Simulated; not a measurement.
# PtI4 (element-swapped structure): how the settings move a single-point run

Aim: see which settings change the result for PtI4 (element-swapped structure), by how much, and at what cost.

Computed with an electronic-structure code (reference: DFT r2SCAN, plane waves, PAW, scalar-relativistic, no spin polarisation, unless a step's input says otherwise).

## (1) The starting structure

It takes space group P1 (No. 1, triclinic). The conventional cell has a = 5.946 Å, b = 5.980 Å, c = 6.099 Å, α = 87.76°, β = 83.66°, γ = 89.02°. Around Pt (site symmetry 1) lie 4 I at 2.52 to 2.77 Å. I (site symmetry 1) has 1 Pt at 2.77 Å as nearest neighbours. I (site symmetry 1) has 1 Pt at 2.61 Å as nearest neighbours. Around I (site symmetry 1) lie 1 Pt at 2.52 Å.

Structure file:

```xyz
5
Lattice="5.9368 0.0479 0.3324 0.0479 5.9787 0.1166 0.3324 0.1166 6.0886" Properties=species:S:1:pos:R:3 pbc="T T T"
Pt    0.3434    0.1406    6.0635
I     1.5561    1.4656    1.7678
I     4.6368    4.3660    1.8817
I     1.8615    4.6644    4.5906
I     4.8051    1.5579    4.8836
```

## (2) The reference run

Input file input.yaml:

```yaml
crystal:
  lattice:
    - [5.93683159, 0.04788843, 0.33242271]
    - [0.04788843, 5.97870614, 0.11657773]
    - [0.33242271, 0.11657773, 6.08864111]
  atoms:
    - { symbol: Pt, position: [0.002053, 0.004081, 0.995682] }
    - { symbol: I, position: [0.244943, 0.237863, 0.272423] }
    - { symbol: I, position: [0.761007, 0.719209, 0.253726] }
    - { symbol: I, position: [0.2668, 0.763901, 0.724771] }
    - { symbol: I, position: [0.765117, 0.239713, 0.755725] }
kpoints:
  mp_grid: { grid: [3, 3, 3], shift: [0.5, 0.5, 0.0] }
magnetization:
  spin_polarized: false
scf:
  occupations: { method: methfessel_paxton, width: 0.0121 }
hamiltonian:
  pseudopotentials: { kind: paw }
  xc: r2scan
basis:
  ecutwfc: 500
output:
  forces: true
  stress: true
  eigenvalues: true
```

Command:

```bash
$ dft run input.yaml --threads 1 --pin off --max-ram 2560MiB --backend cpu --events-out ev --progress --plain --runs-dir out
```

## (3) Changing settings: occupations.width 0.15, mixing.algorithm msr1, mixing.beta 0.5

input.yaml, as its differences from that of step 2:

```diff
@@ -16,3 +16,4 @@
 scf:
-  occupations: { method: methfessel_paxton, width: 0.0121 }
+  occupations: { method: methfessel_paxton, width: 0.15 }
+  mixing: { algorithm: msr1, beta: 0.5 }
 hamiltonian:
```

## (4) Changing settings: occupations.method tetrahedron_uncorrected, chi_scale 0.3, width left out

input.yaml, as its differences from that of step 2:

```diff
@@ -16,3 +16,4 @@
 scf:
-  occupations: { method: methfessel_paxton, width: 0.0121 }
+  occupations: { method: tetrahedron_uncorrected }
+  initial_density: { chi_scale: 0.3 }
 hamiltonian:
@@ -26 +27,5 @@
   eigenvalues: true
+  write_density: true
+  write_potential: true
+  elf: true
+  volumetric_format: npy
```

## (5) The same system, input altered

input.yaml, as its differences from that of step 2:

```diff
@@ -12,3 +12,3 @@
 kpoints:
-  mp_grid: { grid: [3, 3, 3], shift: [0.5, 0.5, 0.0] }
+  mp_grid: { grid: [1, 1, 1], shift: [0.5, 0.5, 0.0] }
 magnetization:
```

## (7) Variant: ecutwfc 550 eV, ecutrho_ratio 12

input.yaml, as its differences from that of step 2:

```diff
@@ -21,3 +21,4 @@
 basis:
-  ecutwfc: 500
+  ecutwfc: "550 eV"
+  ecutrho_ratio: 12
 output:
@@ -26 +27,5 @@
   eigenvalues: true
+  write_density: true
+  write_potential: true
+  elf: true
+  volumetric_format: npy
```

(Steps that only read results are left out.)

**Question.** What will these runs give? Wanted: for each run, ending; energy change; pressure; gap; force.

As calculated:

| run | ending | energy change | pressure (GPa) | gap (eV) | force (eV/Å) | cycles | time |
| --- | --- | --- | --- | --- | --- | --- | --- |
| reference | converged | 0 | -1.9 | 0.00 | 1.03 | 14 | 59 s |
| 1: occupations.width 0.15, mixing.algorithm msr1, mixing.beta 0.5 | converged | 0.0 meV/atom (σ→0) | -1.9 | 0.00 | 1.02 | 10 | 46 s |
| 2: occupations.method tetrahedron_uncorrected, chi_scale 0.3, width left out | converged | +5.0 meV/atom (σ→0) | -1.9 | 0.00 | 0.99 | 13 | 63 s |
| 3: mp_grid.grid [1, 1, 1] | converged | -69.0 meV/atom | -2.6 | 0.02 | 1.43 | 19 | 24 s |
| 4: ecutwfc 550 eV, ecutrho_ratio 12 | converged | -0.6 meV/atom | -1.9 | 0.00 | 1.03 | 14 | 3.6 min |

Times don't compare one to one where runs were asked for different outputs or read a saved state (see the inputs); cycles may leave out searches for a lower state.

Residual by cycle in the longest SCF loop of each run; runs are numbered as in the table. The quantity is the density residual dr2, in eV.

```csv
cycle,reference,run 1,run 2,run 3,run 4
1,0.0514,0.0553,47,0.666,0.0515
3,0.00675,0.00335,1.13,0.402,0.00676
4,0.00446,7.1e-4,1.33,1.39,0.00446
6,9.3e-4,2.5e-5,0.042,0.0191,9.4e-4
8,7.1e-5,5.3e-7,6.9e-4,0.00527,7.2e-5
9,3.7e-5,1.4e-7,4.6e-5,0.00476,3.7e-5
11,3.8e-6,-,9.0e-7,0.00101,3.8e-6
12,7.8e-7,-,1.8e-7,0.00111,7.8e-7
14,8.6e-8,-,-,3.0e-5,8.6e-8
16,-,-,-,3.7e-7,-
17,-,-,-,6.6e-7,-
19,-,-,-,4.3e-8,-
```

No change moves the result by more than the table shows.

The reference is no final answer either: it is run without spin, though an odd electron count or open d shells could carry moments; its mesh is coarse for a cell with so small a gap or none; the structure is made up and not relaxed.

Run times: 5 timed runs behind this (inputs of 5 atoms) took 24 s to 3.6 min of wall time each (median 59 s), on one thread of Arm Neoverse V1. The hosts were shared with other jobs. The program was a development build.
